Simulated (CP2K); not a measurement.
# C2HClFIn (SMILES C#[C][In]([F])[Cl]) at PBE/TZV2P-MOLOPT-PBE-GTH (core potential)

What is the energy change on altering one bond length of C2HClFIn at PBE/TZV2P-MOLOPT-PBE-GTH (core potential)? 

The results are computed with CP2K 2026.2.

1 further run of the same task is left out (set aside as unsound or not needed). Runs told in other sessions of the task aren't counted.

## (1) The structure to begin with

C2HClFIn has 6 atoms, charge 0, and is taken as a singlet. As SMILES, `C#[C][In]([F])[Cl]`. The coordinates come from a PBE0-D4/def2-TZVP relaxation.

Bond lengths: C1–C2 1.206 Å, C2–In3 2.048 Å, In3–F4 1.933 Å, In3–Cl5 2.293 Å, C1–H6 1.067 Å. Angles: C1–C2–In3 179.4°, C2–In3–F4 120.7°, C2–In3–Cl5 127.6°, F4–In3–Cl5 111.7°, C2–C1–H6 179.8°.

## (2) The energy at PBE/TZV2P-MOLOPT-PBE-GTH (core potential)

File run.inp:

```
&GLOBAL
  PROJECT_NAME run
  RUN_TYPE ENERGY
  PRINT_LEVEL MEDIUM
&END GLOBAL

&FORCE_EVAL
  METHOD Quickstep
  &DFT
    BASIS_SET_FILE_NAME BASIS_MOLOPT_UZH
    POTENTIAL_FILE_NAME POTENTIAL_UZH
    &QS
      METHOD GPW
      EPS_DEFAULT 1.0E-10
    &END QS
    &MGRID
      CUTOFF 400
      REL_CUTOFF 50
      NGRIDS 4
    &END MGRID
    &POISSON
      PERIODIC NONE
      POISSON_SOLVER MULTIPOLE
    &END POISSON
    &SCF
      SCF_GUESS ATOMIC
      EPS_SCF 1.0E-06
      MAX_SCF 100
      ADDED_MOS 10
      &DIAGONALIZATION
        ALGORITHM STANDARD
      &END DIAGONALIZATION
      &MIXING
        METHOD BROYDEN_MIXING
        ALPHA 0.3
        NBUFFER 8
      &END MIXING
    &END SCF
    &XC
      &XC_FUNCTIONAL PBE
      &END XC_FUNCTIONAL
    &END XC
    &PRINT
      &MOMENTS
        PERIODIC F
        REFERENCE COM
        MAX_MOMENT 1
      &END MOMENTS
      &MO ON
        ENERGIES T
        OCCUPATION_NUMBERS T
        NDIGITS 6
        &EACH
          QS_SCF 0
        &END EACH
        ADD_LAST NUMERIC
      &END MO
      &HIRSHFELD OFF
      &END HIRSHFELD
    &END PRINT
  &END DFT
  &SUBSYS
    &CELL
      ABC 10.4 9.9 12.5
      PERIODIC NONE
    &END CELL
    &COORD
      C      6.344350     5.668850     8.101300
      C      5.694950     5.448650     7.109200
      In     4.600250     5.092850     5.415800
      F      3.482450     3.521950     5.276800
      Cl     4.496850     6.378050     3.519600
      H      6.917550     5.860950     8.980400
    &END COORD
    &KIND C
      BASIS_SET TZV2P-MOLOPT-PBE-GTH-q4
      POTENTIAL GTH-PBE-q4
    &END KIND
    &KIND In
      BASIS_SET TZV2P-MOLOPT-PBE-GTH-q13
      POTENTIAL GTH-PBE-q13
    &END KIND
    &KIND F
      BASIS_SET TZV2P-MOLOPT-PBE-GTH-q7
      POTENTIAL GTH-PBE-q7
    &END KIND
    &KIND Cl
      BASIS_SET TZV2P-MOLOPT-PBE-GTH-q7
      POTENTIAL GTH-PBE-q7
    &END KIND
    &KIND H
      BASIS_SET TZV2P-MOLOPT-PBE-GTH-q1
      POTENTIAL GTH-PBE-q1
    &END KIND
  &END SUBSYS
&END FORCE_EVAL
```

Command:

```bash
$ OMP_NUM_THREADS=1 cp2k.psmp -i run.inp > run.out 2>&1
```

The program printed (excerpt; [...] marks lines left out):

```text
CP2K| version string:                                       CP2K version 2026.2
[...]
 GLOBAL| Method name                                                        CP2K
[...]
 GLOBAL| Run type                                                         ENERGY
[...]
 DFT| Spin restricted Kohn-Sham (RKS) calculation                            RKS
 DFT| Multiplicity                                                             1
[...]
 DFT| Charge                                                                   0
[...]
 FUNCTIONAL| PBE:
 QS| Method:                                                                 GPW
[...]
 QS| Density cutoff [a.u.]:                                                200.0
[...]
 QS| Relative density cutoff [a.u.]:                                        25.0
[...]
                             - Atoms:                                          6
[...]
                             - Spherical basis functions:                    171
[...]
 Number of electrons:                                                         36
[...]
     1 NoMix/Diag. 0.30E+00    1.3     1.57234066      -107.0514723585 -1.07E+02
[...]
    25 Broy./Diag. 0.30E+00    1.6     0.00000034      -107.4538109628 -2.61E-07
  *** SCF run converged in    25 steps ***
[...]
  Overlap energy of the core charge distribution:               0.00001420274562
  Self energy of the core charge distribution:               -216.08695236006216
  Core Hamiltonian energy:                                     62.70827470842056
  Hartree energy:                                              64.66814560574224
  Exchange-correlation energy:                                -18.74329311961626
  Total energy:                                              -107.45381096276998
[...]
                     Mulliken Population Analysis
 #  Atom  Element  Kind  Atomic population                           Net charge
       1     C        1          4.149032                             -0.149032
       2     C        1          4.134130                             -0.134130
       3     In       2         11.899192                              1.100808
       4     F        3          7.506230                             -0.506230
       5     Cl       4          7.366059                             -0.366059
       6     H        5          0.945358                              0.054642
 # Total charge                             36.000000                 -0.000000
[...]
  Dipole moment [Debye]
    X=  0.1880006E+01 Y=  0.1131867E+01 Z=  0.2252609E+01  Total=      3.1448037
 ENERGY| Total FORCE_EVAL ( QS ) energy [hartree]           -107.453810962769978
[...]
```

Wall time 41 s (1 thread of Arm Neoverse V2, shared host); peak memory 1.7 GiB.

## (3) The distorted shape

File calc.inp:

```
&FORCE_EVAL
   METHOD Quickstep
   &DFT
      BASIS_SET_FILE_NAME BASIS_MOLOPT_UZH
      POTENTIAL_FILE_NAME POTENTIAL_UZH
      &QS
         METHOD GPW
         EPS_DEFAULT 1.0E-10
      &END QS
      &MGRID
         CUTOFF 400
         REL_CUTOFF 50
         NGRIDS 4
      &END MGRID
      &POISSON
         PERIODIC NONE
         POISSON_SOLVER MULTIPOLE
      &END POISSON
      &SCF
         SCF_GUESS ATOMIC
         EPS_SCF 1.0E-06
         MAX_SCF 100
         ADDED_MOS 5
         &DIAGONALIZATION
            ALGORITHM STANDARD
         &END DIAGONALIZATION
         &MIXING
            METHOD BROYDEN_MIXING
            ALPHA 0.3
            NBUFFER 8
         &END MIXING
      &END SCF
      &XC
         &XC_FUNCTIONAL PBE
         &END XC_FUNCTIONAL
      &END XC
      &PRINT
         &MOMENTS
            PERIODIC F
            REFERENCE COM
            MAX_MOMENT 1
         &END MOMENTS
         &MO ON
            ENERGIES T
            OCCUPATION_NUMBERS T
            NDIGITS 6
            &EACH
               QS_SCF 0
            &END EACH
            ADD_LAST NUMERIC
         &END MO
         &HIRSHFELD OFF
         &END HIRSHFELD
      &END PRINT
   &END DFT
   &SUBSYS
      &CELL
         ABC 10.4 10.2 13
         PERIODIC NONE
      &END CELL
      &COORD
         C      1.119318    -0.045235     2.269623
         C      0.469918    -0.265435     1.277523
         In    -0.624782    -0.621235    -0.415877
         F     -1.742582    -2.192135    -0.554877
         Cl    -0.759200     1.049500    -2.880900
         H      1.692518     0.146865     3.148723
      &END COORD
      &TOPOLOGY
         &CENTER_COORDINATES
         &END CENTER_COORDINATES
      &END TOPOLOGY
      &KIND C
         BASIS_SET TZV2P-MOLOPT-PBE-GTH-q4
         POTENTIAL GTH-PBE-q4
      &END KIND
      &KIND In
         BASIS_SET TZV2P-MOLOPT-PBE-GTH-q13
         POTENTIAL GTH-PBE-q13
      &END KIND
      &KIND F
         BASIS_SET TZV2P-MOLOPT-PBE-GTH-q7
         POTENTIAL GTH-PBE-q7
      &END KIND
      &KIND Cl
         BASIS_SET TZV2P-MOLOPT-PBE-GTH-q7
         POTENTIAL GTH-PBE-q7
      &END KIND
      &KIND H
         BASIS_SET TZV2P-MOLOPT-PBE-GTH-q1
         POTENTIAL GTH-PBE-q1
      &END KIND
   &END SUBSYS
&END FORCE_EVAL
&GLOBAL
   PROJECT_NAME calc
   RUN_TYPE ENERGY
   PRINT_LEVEL MEDIUM
&END GLOBAL
```

Command:

```bash
$ OMP_NUM_THREADS=1 cp2k.psmp calc.inp > calc.out
```

The program printed (excerpt; [...] marks lines left out):

```text
CP2K| version string:                                       CP2K version 2026.2
[...]
 GLOBAL| Method name                                                        CP2K
[...]
 GLOBAL| Run type                                                         ENERGY
[...]
 DFT| Spin restricted Kohn-Sham (RKS) calculation                            RKS
 DFT| Multiplicity                                                             1
[...]
 DFT| Charge                                                                   0
[...]
 FUNCTIONAL| PBE:
 QS| Method:                                                                 GPW
[...]
 QS| Density cutoff [a.u.]:                                                200.0
[...]
 QS| Relative density cutoff [a.u.]:                                        25.0
[...]
                             - Atoms:                                          6
[...]
                             - Spherical basis functions:                    171
[...]
 Number of electrons:                                                         36
[...]
     1 NoMix/Diag. 0.30E+00    1.4     1.58797875      -106.9668077533 -1.07E+02
[...]
    26 Broy./Diag. 0.30E+00    1.8     0.00000031      -107.4081643909  5.93E-07
  *** SCF run converged in    26 steps ***
[...]
  Overlap energy of the core charge distribution:               0.00001420063776
  Self energy of the core charge distribution:               -216.08695236006216
  Core Hamiltonian energy:                                     62.51048501819366
  Hartree energy:                                              64.81955573703986
  Exchange-correlation energy:                                -18.65126698670508
  Total energy:                                              -107.40816439089595
[...]
  Dipole moment [Debye]
    X=  0.2128035E+01 Y= -0.3644326E+00 Z=  0.4680332E+01  Total=      5.1543038
 ENERGY| Total FORCE_EVAL ( QS ) energy [hartree]           -107.408164390895948
[...]
```

Wall time 45 s (1 thread of Arm Neoverse V2, shared host); peak memory 1.8 GiB.

## (4) Summary of results

Level: PBE/TZV2P-MOLOPT-PBE-GTH (core potential).

```
                                                           quantity          value
                                          first shape: total energy  -107.45381 Eh
                                         first shape: dipole moment         3.14 D
                                           first shape: HOMO energy       -7.69 eV
                                           first shape: LUMO energy       -2.86 eV
                                         first shape: HOMO–LUMO gap        4.83 eV
                                      distorted shape: total energy  -107.40816 Eh
                                     distorted shape: dipole moment         5.15 D
                                       distorted shape: HOMO energy       -6.76 eV
                                       distorted shape: LUMO energy       -4.69 eV
                                     distorted shape: HOMO–LUMO gap        2.08 eV
energy change with the In3–Cl5 bond stretched from 2.293 to 2.981 Å       1.242 eV
```

**Reading.** With the In3–Cl5 bond stretched from 2.293 to 2.981 Å the energy rises by 1.24 eV (120 kJ/mol). The first shape isn't relaxed at this level, so the change isn't measured from a minimum.
